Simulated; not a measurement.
# LiHS: the cost of one run

Program: an electronic-structure code. Level of theory: DFT PBEsol, scalar-relativistic, plane waves, PAW. These are calculated values, not measurements.

1 further run of the same task is left out (it didn't finish).

**1. The system as given**

It takes space group P4/nmm (No. 129, tetragonal). Conventional cell: a = 3.925 Å, b = 3.925 Å, c = 6.546 Å, α = 90.00°, β = 90.00°, γ = 90.00°. Around Li (site symmetry 4mm) lie 5 S at 2.88 to 2.89 Å and 4 H at 2.97 Å. Around H (site symmetry -4m2) lie 4 S at 2.43 Å and 4 H at 2.78 Å and 4 Li at 2.97 Å. S (site symmetry 4mm) is surrounded by 4 H at 2.43 Å and 5 Li at 2.88 to 2.89 Å.

As a file:

```
CELL_PARAMETERS angstrom
3.92525 0.00000 0.00000
0.00000 3.92525 0.00000
0.00000 0.00000 6.54607
ATOMIC_POSITIONS crystal
Li 0.50000 0.00000 0.65900
Li 0.00000 0.50000 0.34100
H 0.00000 0.00000 0.00000
H 0.50000 0.50000 0.00000
S 0.50000 0.00000 0.21900
S 0.00000 0.50000 0.78100
```

This is candidate A: LiBeP type (P4/nmm, No. 129).

(A quick probe on a coarse mesh, which set the mesh and smearing, is not shown.)

**3. Coarse relaxation (candidate A)**

The input, input.yaml:

```yaml
crystal:
  lattice:
    - [3.9252536452, 0.0, 0.0]
    - [0.0, 3.9252536452, 0.0]
    - [0.0, 0.0, 6.5460685618]
  atoms:
    - { symbol: Li, position: [0.5, 0.0, 0.659] }
    - { symbol: Li, position: [0.0, 0.5, 0.341] }
    - { symbol: H, position: [0.0, 0.0, 0.0] }
    - { symbol: H, position: [0.5, 0.5, 0.0] }
    - { symbol: S, position: [0.5, 0.0, 0.219] }
    - { symbol: S, position: [0.0, 0.5, 0.781] }
basis:
  ecutwfc: 420
kpoints:
  mp_grid: { grid: [4, 4, 4] }
hamiltonian:
  xc: pbesol
scf:
  occupations: { method: gaussian, width: 0.1 }
  lower_state_search: "off"
output:
  forces: true
  stress: true
  eigenvalues: true
relax:
  adjacent_minimum: "off"
  f_tol: 0.04
  max_steps: 70
  cell: { stress_tol: 0.4 }
```

Command:

```
$ dft run input.yaml --threads 1 --pin off --max-ram 2560MiB --backend cpu --events-out ev --progress --plain --runs-dir out
```

What time and memory should one allow on 1 thread of Intel Xeon at 2.70GHz, shared host?

About 20 s, with a peak of 0.38 GiB.
